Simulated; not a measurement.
# Cd3InN3: one candidate structure, part 2 of 2

Aim: relax Cd3InN3 from this start, Ca3PCl3 type (Pm-3m, No. 221), and see where it ends.

DFT PBE, scalar-relativistic, plane waves, PAW. Earlier steps stand in the parts before.

### Step 4. Relaxing cell and atoms

input.yaml reads:

```yaml
crystal:
  lattice:
    - [5.2590854286, 0.0, 0.0]
    - [0.0, 5.2590854286, 0.0]
    - [0.0, 0.0, 5.2590854286]
  atoms:
    - { symbol: Cd, position: [0.5, 0.0, 0.0] }
    - { symbol: Cd, position: [0.0, 0.5, 0.0] }
    - { symbol: Cd, position: [0.0, 0.0, 0.5] }
    - { symbol: In, position: [0.0, 0.0, 0.0] }
    - { symbol: "N", position: [0.0, 0.5, 0.5], spin: 1.15 }
    - { symbol: "N", position: [0.5, 0.0, 0.5], spin: 1.15 }
    - { symbol: "N", position: [0.5, 0.5, 0.0], spin: 1.15 }
basis:
  ecutwfc: 420
kpoints:
  mp_grid: { grid: [8, 8, 8] }
hamiltonian:
  xc: pbe
scf:
  occupations: { method: gaussian, width: 0.1 }
output:
  forces: true
  stress: true
  eigenvalues: true
  populations: true
  write_density: true
  write_potential: true
  elf: true
  volumetric_format: npy
magnetization:
  spin_polarized: true
relax:
  adjacent_minimum: "off"
  f_tol: 0.01
  max_steps: 80
  cell: { stress_tol: 0.05 }
```

Command:

```console
$ dft run input.yaml --threads 1 --pin off --max-ram 2560MiB --backend cpu --events-out ev --progress --plain --runs-dir out
```

Output:

```text
Warning: RAYON_NUM_THREADS=1 ignored (pool sized by the plan → 1); use --threads N
Engine: dft, aarch64-unknown-linux-gnu
Pseudopotentials: kind: paw
Pseudopotential: Cd, paw, valence charge 20, recommended cutoff 420 eV (normal), Cd.paw
Pseudopotential: In, paw, valence charge 13, recommended cutoff 420 eV (normal), In.paw
Pseudopotential: N, paw, valence charge 5, recommended cutoff 420 eV (normal), N.paw
Functional definition: PBE
  parameter kappa = 0.804
  parameter beta = 0.06672455060314922
  exchange = pbe_x(kappa = kappa, mu = beta*pi^2/3)
  correlation = pbe_c(beta = beta)
Crystal: 7 atoms, lattice volume = 145.456 Å³
Basis set: ecut = 420 eV, 2897 PW (Γ), exchange–correlation on 72×72×72 points (8 copies of the dense FFT grid, shifted against one another)
Bands: 55, of which v1, the nominal top of the filled ones, is band 44 counted from 1 (43 counted from 0)
Symmetry: 48 space group operations
Space group: Pm-3m (ITA 221), of the structure as read, at distance tolerance 5.3e-5 Å
Magnetic group: BNS 221.92 (UNI 1594), of the structure as read, at distance tolerance 5.3e-5 Å
k-points: 35 of 512
Non-local potential: Cd, projectors of the file, l = 0: 3, l = 1: 2, l = 2: 2, l = 3: 1
Non-local potential: In, projectors of the file, l = 0: 2, l = 1: 2, l = 2: 2, l = 3: 2
Non-local potential: N, projectors of the file, l = 0: 2, l = 1: 2, l = 2: 1
PAW form: soft (Blöchl's): semilocal exchange-correlation on the pseudo side does not see the compensation charge
PAW one-centre angular grid: Cd, 590 points (default); XC on 64 Gauss nodes
PAW one-centre angular grid: In, 590 points (default); XC on 64 Gauss nodes
PAW one-centre angular grid: N, 110 points (default); XC on 64 Gauss nodes
Initial density: superposition of atomic densities (chi_scale 0.1, normalization cell, long waves kept (reshape's long-wave potential 0.20 eV rms))
Starting moments: Σ|m| = 3.45 μB on 3 of 7 sites
Initial wavefunctions: pseudopotential atomic-orbital guess
Functional: x = pbe(κ = 0.804, μ = 0.2195149727645171), c = pbe(β = 0.06672455060314922)
SCF iter   1: F=—  HF=-31500.999176 eV  |F-HF|=—  |Δ(HF+E_count)|=         —  Δρ=3.47e-2 (↑2.97e-2 ↓3.47e-2)  dr2=8.05e0  dr2_m=2.60e-1  M=3.843 μB ∫|m|=3.954 μB  β_m=1.00  ethr=3.10e-3  ⟨swp⟩=6.4  Hψ=14175  notcnv=0  defer=19
preconditioner: auto → Kerker (q_TF=auto, 2.509 Å⁻¹)  [metal: Δε(μ)=0.016 eV  Ē_g=12.628 eV  σ=0.100 eV  W_gap=0.09  n_scr=32 (ndim 8)  ℏωp=24.6 eV  f_vac=0.108  D(μ)=4.83/eV (n_scr^D=32)]
spin=Collinear: Kerker preconditioning applied to the charge; magnetization (m = ρ↑ − ρ↓) channel mixes plain (no charge-response kernel on spin).
SCF iter   2: F=—  HF=-31500.327543 eV  |F-HF|=—  |Δ(HF+E_count)|=   6.72e-1  Δρ=1.66e-2 (↑1.11e-2 ↓1.66e-2)  dr2=1.51e0  dr2_m=7.65e-2  M=3.655 μB ∫|m|=4.098 μB  β_m=1.00  ethr=3.10e-3  ⟨swp⟩=2.2  Hψ=6618  notcnv=0  defer=293
SCF iter   3: F=—  HF=-31500.285860 eV  |F-HF|=—  |Δ(HF+E_count)|=   4.17e-2  Δρ=8.62e-3 (↑5.02e-3 ↓8.62e-3)  dr2=2.92e-1  dr2_m=1.20e-2  M=3.461 μB ∫|m|=4.055 μB  β_m=0.30  ethr=1.71e-3  ⟨swp⟩=2.0  Hψ=4598  notcnv=0  defer=294
SCF iter   4: F=—  HF=-31500.271163 eV  |F-HF|=—  |Δ(HF+E_count)|=   1.47e-2  Δρ=6.69e-3 (↑6.69e-3 ↓3.49e-3)  dr2=4.63e-2  dr2_m=9.03e-3  M=3.288 μB ∫|m|=3.908 μB  β_m=0.30  ethr=3.32e-4  ⟨swp⟩=2.1  Hψ=6613  notcnv=0  defer=299
SCF iter   5: F=—  HF=-31500.305539 eV  |F-HF|=—  |Δ(HF+E_count)|=   3.44e-2  Δρ=3.48e-3 (↑3.48e-3 ↓1.90e-3)  dr2=2.09e-2  dr2_m=5.95e-3  M=3.299 μB ∫|m|=3.915 μB  β_m=0.30  ethr=5.27e-5  ⟨swp⟩=2.1  Hψ=5298  notcnv=0  defer=299
SCF iter   6: F=—  HF=-31500.318897 eV  |F-HF|=—  |Δ(HF+E_count)|=   1.34e-2  Δρ=2.15e-3 (↑2.15e-3 ↓1.50e-3)  dr2=8.50e-3  dr2_m=3.43e-3  M=3.288 μB ∫|m|=3.899 μB  β_m=0.30  ethr=2.38e-5  ⟨swp⟩=2.0  Hψ=5177  notcnv=0  defer=299
SCF iter   7: F=—  HF=-31500.326877 eV  |F-HF|=—  |Δ(HF+E_count)|=   7.98e-3  Δρ=1.73e-3 (↑1.22e-3 ↓1.73e-3)  dr2=5.41e-3  dr2_m=2.10e-3  M=3.268 μB ∫|m|=3.876 μB  β_m=0.30  ethr=9.66e-6  ⟨swp⟩=2.8  Hψ=6235  notcnv=0  defer=299
SCF iter   8: F=—  HF=-31500.331840 eV  |F-HF|=—  |Δ(HF+E_count)|=   4.96e-3  Δρ=1.44e-3 (↑7.95e-4 ↓1.44e-3)  dr2=1.20e-3  dr2_m=1.40e-3  M=3.276 μB ∫|m|=3.878 μB  β_m=0.30  ethr=6.15e-6  ⟨swp⟩=1.9  Hψ=3964  notcnv=0  defer=299
SCF iter   9: F=—  HF=-31500.335580 eV  |F-HF|=—  |Δ(HF+E_count)|=   3.74e-3  Δρ=1.21e-3 (↑1.21e-3 ↓6.64e-4)  dr2=1.20e-3  dr2_m=1.01e-3  M=3.275 μB ∫|m|=3.871 μB  β_m=0.30  ethr=1.37e-6  ⟨swp⟩=2.3  Hψ=5525  notcnv=0  defer=299
Mixer restart at iter 9: flushing history
spin-set hold released at iteration 9 (site moments contracting): the magnetisation degrees of freedom join the quasi-Newton model from the next iteration; the mixer history was flushed
SCF iter  10: F=—  HF=-31500.336640 eV  |F-HF|=—  |Δ(HF+E_count)|=   1.06e-3  Δρ=8.22e-4 (↑8.22e-4 ↓6.67e-4)  dr2=2.16e-4  dr2_m=7.01e-4  M=3.273 μB ∫|m|=3.866 μB  β_m=0.60  ethr=1.36e-6  ⟨swp⟩=2.0  Hψ=4603  notcnv=0  defer=299
SCF iter  11: F=—  HF=-31500.338387 eV  |F-HF|=—  |Δ(HF+E_count)|=   1.75e-3  Δρ=4.12e-4 (↑3.13e-4 ↓4.12e-4)  dr2=1.14e-4  dr2_m=1.57e-4  M=3.272 μB ∫|m|=3.855 μB  β_m=0.77  ethr=2.46e-7  ⟨swp⟩=2.7  Hψ=5602  notcnv=0  defer=299
SCF iter  12: F=—  HF=-31500.338738 eV  |F-HF|=—  |Δ(HF+E_count)|=   3.51e-4  Δρ=1.60e-4 (↑6.66e-5 ↓1.60e-4)  dr2=6.90e-5  dr2_m=1.04e-5  M=3.272 μB ∫|m|=3.846 μB  β_m=0.89  ethr=1.30e-7  ⟨swp⟩=2.5  Hψ=5652  notcnv=0  defer=307
SCF iter  13: F=—  HF=-31500.338506 eV  |F-HF|=—  |Δ(HF+E_count)|=   2.32e-4  Δρ=4.77e-5 (↑4.77e-5 ↓4.04e-5)  dr2=3.04e-5  dr2_m=2.64e-7  M=3.272 μB ∫|m|=3.841 μB  β_m=0.94  ethr=7.84e-8  ⟨swp⟩=2.0  Hψ=5596  notcnv=0  defer=307
SCF iter  14: F=—  HF=-31500.338507 eV  |F-HF|=—  |Δ(HF+E_count)|=   4.73e-7  Δρ=2.64e-5 (↑2.43e-5 ↓2.64e-5)  dr2=7.96e-6  dr2_m=7.26e-8  M=3.271 μB ∫|m|=3.840 μB  β_m=0.97  ethr=3.45e-8  ⟨swp⟩=2.6  Hψ=5615  notcnv=0  defer=307
SCF iter  15: F=—  HF=-31500.338511 eV  |F-HF|=—  |Δ(HF+E_count)|=   4.49e-6  Δρ=1.02e-5 (↑7.62e-6 ↓1.02e-5)  dr2=5.77e-7  dr2_m=2.10e-8  M=3.271 μB ∫|m|=3.840 μB  β_m=0.98  ethr=9.05e-9  ⟨swp⟩=2.2  Hψ=5329  notcnv=0  defer=307
iter 16 did not close the SCF: its close was put off until two iterations running show no level that it waits for move by more than its bar (scf_convergence_deferred on its scf_iter line)
SCF iter  16: F=-31500.338513 eV  HF=-31500.338513 eV  |F-HF|=2.48e-7  |Δ(HF+E_count)|=   2.16e-6  Δρ=3.25e-6 (↑2.48e-6 ↓3.25e-6)  dr2=3.90e-8  dr2_m=6.10e-9  M=3.271 μB ∫|m|=3.839 μB  β_m=0.99  ethr=1.14e-10  ⟨swp⟩=12.9  Hψ=27083  notcnv=0
iter 17 did not close the SCF: its close was put off until two iterations running show no level that it waits for move by more than its bar (scf_convergence_deferred on its scf_iter line)
SCF iter  17: F=-31500.338513 eV  HF=-31500.338513 eV  |F-HF|=1.97e-8  |Δ(HF+E_count)|=   2.81e-7  Δρ=1.01e-6 (↑8.66e-7 ↓1.01e-6)  dr2=4.26e-9  dr2_m=5.70e-10  M=3.271 μB ∫|m|=3.840 μB  β_m=1.00  ethr=4.43e-11  ⟨swp⟩=6.5  Hψ=20682  notcnv=0
SCF iter  18: F=-31500.338514 eV  HF=-31500.338513 eV  |F-HF|=1.71e-9  |Δ(HF+E_count)|=   2.41e-8  Δρ=3.25e-7 (↑3.19e-7 ↓3.25e-7)  dr2=3.27e-10  dr2_m=2.52e-11  M=3.271 μB ∫|m|=3.840 μB  ethr=4.84e-12  ⟨swp⟩=5.7  Hψ=19843  notcnv=0
SCF 1 converged in 18 iterations: F = -31500.338514 eV  dr2 = 3.27e-10
relax step   1: F+E_penalty+E_count = -31500.33851350 eV  Δ(F+E_penalty+E_count) = +0.000e0 eV  max|allowed force component| = 1.985e-28 eV/Å  Δτ_max = 0.0000 Å  P = -0.285 GPa  Ω = 145.456 Å³  (18 SCF iters, dr2 threshold 1.00e-7 eV, accepted)
[... 15 lines left out ...]
relax step   2: F+E_penalty+E_count = -31500.34079069 eV  Δ(F+E_penalty+E_count) = -2.277e-3 eV  max|allowed force component| = 3.498e-29 eV/Å  Δτ_max = 0.0000 Å  P = +0.092 GPa  Ω = 144.350 Å³  energy of the carried Pulay correction = +1.603e-3 eV  (6 SCF iters, dr2 threshold 2.02e-7 eV, accepted)
[... 9 lines left out ...]
relax step   3: F+E_penalty+E_count = -31500.34047647 eV  Δ(F+E_penalty+E_count) = +3.142e-4 eV  max|allowed force component| = 1.576e-29 eV/Å  Δτ_max = 0.0000 Å  P = -0.001 GPa  Ω = 144.618 Å³  energy of the carried Pulay correction = +1.213e-3 eV  (4 SCF iters, dr2 threshold 2.12e-8 eV, accepted)
[... 11 lines left out ...]
relax step   4: F+E_penalty+E_count = -31500.33922042 eV  Δ(F+E_penalty+E_count) = +1.256e-3 eV  max|allowed force component| = 3.112e-29 eV/Å  Δτ_max = 0.0000 Å  P = -0.011 GPa  Ω = 144.618 Å³  stress off target by 1.07e-2 GPa  SCF on the basis re-selected at this cell (its energy is not comparable with the rows above)  (6 SCF iters)
basis re-selected at this cell: Δ(F+E_penalty+E_count) = +1.256e-3 eV, ΔP = -0.010 GPa vs the last step (what re-selecting the basis moved, of the pressure what is left beyond the Pulay correction that the steps carried, after the strain that the cell walked since its last selection, with what the two solves' SCF thresholds leave and, on support functions, any second-order correction that the steps lacked; it is no measure of the basis error at this ecutwfc). This SCF's stress stands 1.07e-2 GPa from its target on what of the cell is left free (relax.cell.stress_tol is 5.00e-2 GPa) and its largest allowed force component is 3.11e-29 eV/Å (relax.f_tol is 1.00e-2 eV/Å): within both
SCF converged after 6 iterations
Magnetization: 3.2662 μB (45.6331 up, 42.3669 down)
Absolute magnetization: 3.8306 μB (∫|ρ↑−ρ↓|, with the PAW one-centre terms)
Spin contamination: 0.0884 ħ² per cell (⟨S²⟩ above its minimum at these occupations)
Per-site moments (μB) at R_I (Å): [(-0.013333600144001582, 1.0826009162308345), (-0.013333600144001295, 1.0826009162308345), (-0.013333600144001818, 1.0826009162308345), (-0.0274863264884925, 1.0826009162308345), (1.050011602048474, 1.0826009162308345), (1.0500116020484724, 1.0826009162308345), (1.050011602048472, 1.0826009162308345)]
Free energy (F): -31500.339220 eV
Harris-Foulkes:  -31500.339220 eV  (|F-HF|=1.16e-10)
Internal energy: -31500.325929 eV  (E = F + TS)
E sigma→0 (E₀):  -31500.332575 eV
Entropy (-TS):   -0.013291 eV (-1.899 meV/atom)
Fermi energy:    7.773326 eV
--- Per-component energies (eV) ---
  E_band       = -1590.378271
  E_kinetic    = 2117.633097
  E_local      = -13710.445363  (includes V_loc(G=0)·N_el)
  E_nonlocal   = 606.648164
  E_hartree    = 6174.016950
  E_xc         = -917.887131
  E_vxc        = -982.066735  (∫ρ·V_xc dr)
  E_paw        = -16778.211395  (= ΣΔE_a)
  E_vpaw       = -1970.181218  (= ΣTr[D̂ρ^β])
  E_aug_tail   = 0.000309  (compensation charges beyond the density's cutoff)
  E_ewald      = -8992.080560
  E_smearing   = -0.013291  (= −TS)
  E_closure    = -0.000000  (closes the sum)
  Σ components = -31500.339220   (vs F -31500.339220, Δ=0.00e0)
--- Forces (eV/Å), atoms counted from 1 ---
  atom   1  Cd    -0.00000000     0.00000000     0.00000000
  atom   2  Cd     0.00000000     0.00000000    -0.00000000
  atom   3  Cd     0.00000000     0.00000000     0.00000000
  atom   4  In    -0.00000000     0.00000000    -0.00000000
  atom   5  N      0.00000000    -0.00000000    -0.00000000
  atom   6  N      0.00000000    -0.00000000     0.00000000
  atom   7  N      0.00000000     0.00000000     0.00000000
  max |Σ_I F_I| component: 1.80e-29 eV/Å
--- Stress (GPa, compression-positive) ---
       -0.010723       0.000000      -0.000000
        0.000000      -0.010723       0.000000
       -0.000000       0.000000      -0.010723
  P = ⅓ Tr σ = -0.0107 GPa (-0.107 kbar)
--- Band table (eV; the first three rows and the last of 70) ---
  k-point 0 ↑: bands = ["-94.5998", "-94.5997", "-94.5997", "-55.8406", "-55.8406", "-55.8406", "-55.5707", "-55.5707", "-55.5707", "-55.5705", "-55.5705", "-55.5705", "-7.7220", "-7.7220", "-7.4315", "-7.4315", "-7.4315", "-5.6179", "-5.2197", "-5.2197", "-2.2453", "-0.7081", "-0.7081", "-0.7081", "-0.4470", "-0.4470", "-0.3585", "-0.3585", "-0.3585", "-0.2257", "-0.2257", "-0.2257", "-0.1211", "0.1066", "0.1066", "2.6506", "4.5043", "4.5043", "4.5043", "5.9154", "5.9154", "5.9154", "6.3825", "6.3825", "6.3825", "8.5570", "8.5570", "8.5570", "8.6025", "8.6025", "12.2821", "16.0369", "16.0369", "16.0369", "16.0712"]
[... 3 lines left out ...]
--- Relaxed structure (3 steps of the walk, 3 accepted, 1 SCFs on fresh bases) ---
  F+E_penalty+E_count = -31500.33922042 eV   max|allowed force component| = 3.112e-29 eV/Å   (the final SCF, on the basis selected at the relaxed cell)
  cell:  # Å, volume = 144.6183 Å³
    - [5.2489741393010165, 6.4197664812907865e-34, -1.6049416203226964e-34]
    - [7.061743129419864e-34, 5.2489741393010165, 0.0]
    - [-1.6049416203226964e-34, 0.0, 5.2489741393010165]
  atoms:
    - { symbol: Cd, position: [0.5, 3.7492933819405836e-35, -2.0926288643432597e-35] }
    - { symbol: Cd, position: [-7.847358241389712e-36, 0.5, -2.0926288643432597e-35] }
    - { symbol: Cd, position: [-1.1771037361947194e-34, 8.71928693382122e-37, 0.5] }
    - { symbol: In, position: [-1.6653838045442185e-34, 7.411393894569597e-35, -8.719286934795038e-36] }
    - { symbol: N, position: [4.255012024163733e-34, 0.5, 0.5] }
    - { symbol: N, position: [0.5, -6.626658070406893e-35, 0.5] }
    - { symbol: N, position: [0.5, 0.5, 2.790171819122866e-35] }
--- Löwdin populations: 7 sites ---
  site symbol       q [e]    m [muB]
     0     Cd     18.6620    -0.0263
     1     Cd     18.6620    -0.0263
     2     Cd     18.6620    -0.0263
     3     In     14.1717    -0.1856
     4      N      5.7754     1.2031
     5      N      5.7754     1.2031
     6      N      5.7754     1.2031
  spilling = 0.005865 (of n_electrons = 88.000000)
```

Run time: 3.1 min. Hardware: 1 thread of Arm Neoverse V2, shared host; peak memory 0.68 GiB.

The steps of the relaxation:

| step | E - E(step 1) (eV/cell) | largest force component (eV/Å) | pressure (GPa) | volume (Å³) |
| --- | --- | --- | --- | --- |
| 1 | 0.0000 | 0.0000 | -0.28 | 145.46 |
| 2 | -0.0023 | 0.0000 | 0.09 | 144.35 |
| 3 | -0.0020 | 0.0000 | 0.00 | 144.62 |
| 4 | -0.0007 | 0.0000 | -0.01 | 144.62 |

Step 1 is the start. Step 4 repeats the geometry before it on a plane-wave basis chosen anew for that cell, so its energy need not be comparable with the rows above.

|  | before | after | change |
| --- | --- | --- | --- |
| a (Å) | 5.259 | 5.249 | -0.2 % |
| b (Å) | 5.259 | 5.249 | -0.2 % |
| c (Å) | 5.259 | 5.249 | -0.2 % |
| volume (Å³/atom) | 20.78 | 20.66 | -0.6 % |
| shortest distance (Å) | 2.630 | 2.624 | -0.2 % |
| space group (0.01 Å) | Pm-3m | Pm-3m | same |

The run keeps the 48 symmetry operations of the start, so it could not have lowered the symmetry.

Site by site:

```tsv
atom	moment in the atom's sphere (μB)	Löwdin electrons
Cd1	-0.01	18.66
Cd2	-0.01	18.66
Cd3	-0.01	18.66
In4	-0.03	14.17
N5	1.05	5.78
N6	1.05	5.78
N7	1.05	5.78
```

The Löwdin counts miss 0.52 of the 88 electrons, which the atomic orbitals do not span, so they are no charges.

Density in a lattice plane of the grid's cell (edges 5.25 and 5.25 Å, at 0.000 of the third edge), which holds Cd and In and N.

Ten even steps from ' ' (0.10 e/Å³) to '@' (25.53 e/Å³):
```
----..            ..--**##**--..            ..--
....                ..::--::..                ..
                                                
                                                
                                                
                                                
                                                
--::..                                      ..::
##**--..              ......              ..--**
@@%%==..              ......              ..==%%
##**--..              ......              ..--**
--::..                                      ..::
                                                
                                                
                                                
                                                
                                                
....                ..::--::..                ..
----..            ..--**##**--..            ..--
++==::..          ..==%%@@%%==..          ..::==
```
Columns run along the first of these edges and rows up along the second, over one cell in 24 and 20 even steps from the bottom left corner. Atoms in the plane (fractional): Cd at (0.50, 1.00), Cd at (1.00, 0.50), In at (1.00, 1.00), N at (0.50, 0.50).

ELF in the same plane.

Ten even steps from '0' (0.00) to '9' (0.91):
```
000222223467876432222200
012222222345654322222221
233223221233433212232233
222232211112221111223222
222222111111111111122222
222221112344544321112222
433211124678887642111233
654321136899899863112345
886431147986568974113468
997531148984148984113579
886431147986568974113468
654321136899899863112345
433211124678887642111233
222221112344544321112222
222222111111111111122222
222232211112221111223222
233223221233433212232233
012222222345654322222221
000222223467876432222200
000122223579997532222100
```
Columns run along the first of these edges and rows up along the second, over one cell in 24 and 20 even steps from the bottom left corner. Atoms in the plane (fractional): Cd at (0.50, 1.00), Cd at (1.00, 0.50), In at (1.00, 1.00), N at (0.50, 0.50).

Both are smooth fields of the valence electrons: close to the nuclei they are not physical.

Spin density (up less down) in a lattice plane of the grid's cell (edges 5.25 and 5.25 Å, at 0.000 of the third edge), which holds Cd and In and N.

Ten even steps from ' ' (-0.01 e/Å³) to '@' (0.60 e/Å³):
```
                                                
                                                
                                                
                                                
                                                
                                                
                        ..                      
                    ..::--::..                  
                  ..--++**++--..                
                  ..==##@@##==..                
                  ..--++**++--..                
                    ..::--::..                  
                        ..                      
                                                
                                                
                                                
                                                
                                                
                                                
                                                
```
Columns run along the first of these edges and rows up along the second, over one cell in 24 and 20 even steps from the bottom left corner. Atoms in the plane (fractional): Cd at (0.50, 1.00), Cd at (1.00, 0.50), In at (1.00, 1.00), N at (0.50, 0.50).

The highest ELF values outside the cores: 0.85 in the shell around N, 0.7 Å from N.

### Step 5. Results

What follows sums up all 2 parts. Changes of volume or cell count from the first structure of part 1.

Formation energies count from the elements, computed with the same settings in runs not shown here.

| quantity | value |
| --- | --- |
| cell | a = 5.249 Å, b = 5.249 Å, c = 5.249 Å, α = 90.00°, β = 90.00°, γ = 90.00° |
| space group | Pm-3m (No. 221) |
| volume | 20.66 Å³/atom |
| gap on the mesh | none (metal) |
| formation energy from the elements | +1.844 eV/atom |
| largest moment | 1.05 μB |

In words: The space group stayed Pm-3m, and from the first guess the volume went from 17.64 to 20.66 Å³/atom. The formation energy of +1.84 eV/atom is positive, so the elements lie lower than this structure; another structure of the compound can lie lower.
